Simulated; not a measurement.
# NaAsF6: the cost of one run

Method: DFT PBE, scalar-relativistic, plane waves, PAW.

### Step 1. The structure to begin with

It takes space group Fm-3m (No. 225, cubic). Conventional cell: a = 7.966 Å, b = 7.966 Å, c = 7.966 Å, α = 90.00°, β = 90.00°, γ = 90.00°. Na (site symmetry m-3m) is surrounded by 6 F at 2.24 Å. As (site symmetry m-3m) is surrounded by 6 F at 1.74 Å. Around F (site symmetry 4mm) lie 1 As at 1.74 Å and 1 Na at 2.24 Å.

Structure file:

```
CELL_PARAMETERS angstrom
0.00000 3.98305 3.98305
3.98305 0.00000 3.98305
3.98305 3.98305 0.00000
ATOMIC_POSITIONS crystal
Na 0.50000 0.50000 0.50000
As 0.00000 0.00000 0.00000
F 0.78163 0.78163 0.21837
F 0.21837 0.78163 0.21837
F 0.78163 0.21837 0.21837
F 0.21837 0.21837 0.78163
F 0.78163 0.21837 0.78163
F 0.21837 0.78163 0.78163
```

This is candidate A: structure listed in a database for this formula (Fm-3m, No. 225).

(A quick probe on a coarse mesh, which set the mesh and smearing, is not shown.)

### Step 3. Coarse relaxation (candidate A)

Contents of input.yaml:

```yaml
crystal:
  lattice:
    - [0.0, 3.98304932, 3.98304932]
    - [3.98304932, 0.0, 3.98304932]
    - [3.98304932, 3.98304932, 0.0]
  atoms:
    - { symbol: Na, position: [0.5, 0.5, 0.5] }
    - { symbol: As, position: [0.0, 0.0, 0.0] }
    - { symbol: F, position: [0.78162988, 0.78162988, 0.21837012] }
    - { symbol: F, position: [0.21837012, 0.78162988, 0.21837012] }
    - { symbol: F, position: [0.78162988, 0.21837012, 0.21837012] }
    - { symbol: F, position: [0.21837012, 0.21837012, 0.78162988] }
    - { symbol: F, position: [0.78162988, 0.21837012, 0.78162988] }
    - { symbol: F, position: [0.21837012, 0.78162988, 0.78162988] }
basis:
  ecutwfc: 420
kpoints:
  mp_grid: { grid: [4, 4, 4] }
hamiltonian:
  xc: pbe
scf:
  occupations: { method: gaussian, width: 0.1 }
  lower_state_search: "off"
output:
  forces: true
  stress: true
  eigenvalues: true
relax:
  adjacent_minimum: "off"
  f_tol: 0.04
  max_steps: 70
  cell: { stress_tol: 0.4 }
```

Command:

```bash
$ dft run input.yaml --threads 1 --pin off --max-ram 2560MiB --backend cpu --events-out ev --progress --plain --runs-dir out
```

**Question.** How long does this run take on 1 thread of Arm Neoverse N1, shared host, and how much memory does it need?

About 28 s, with a peak of 0.39 GiB.
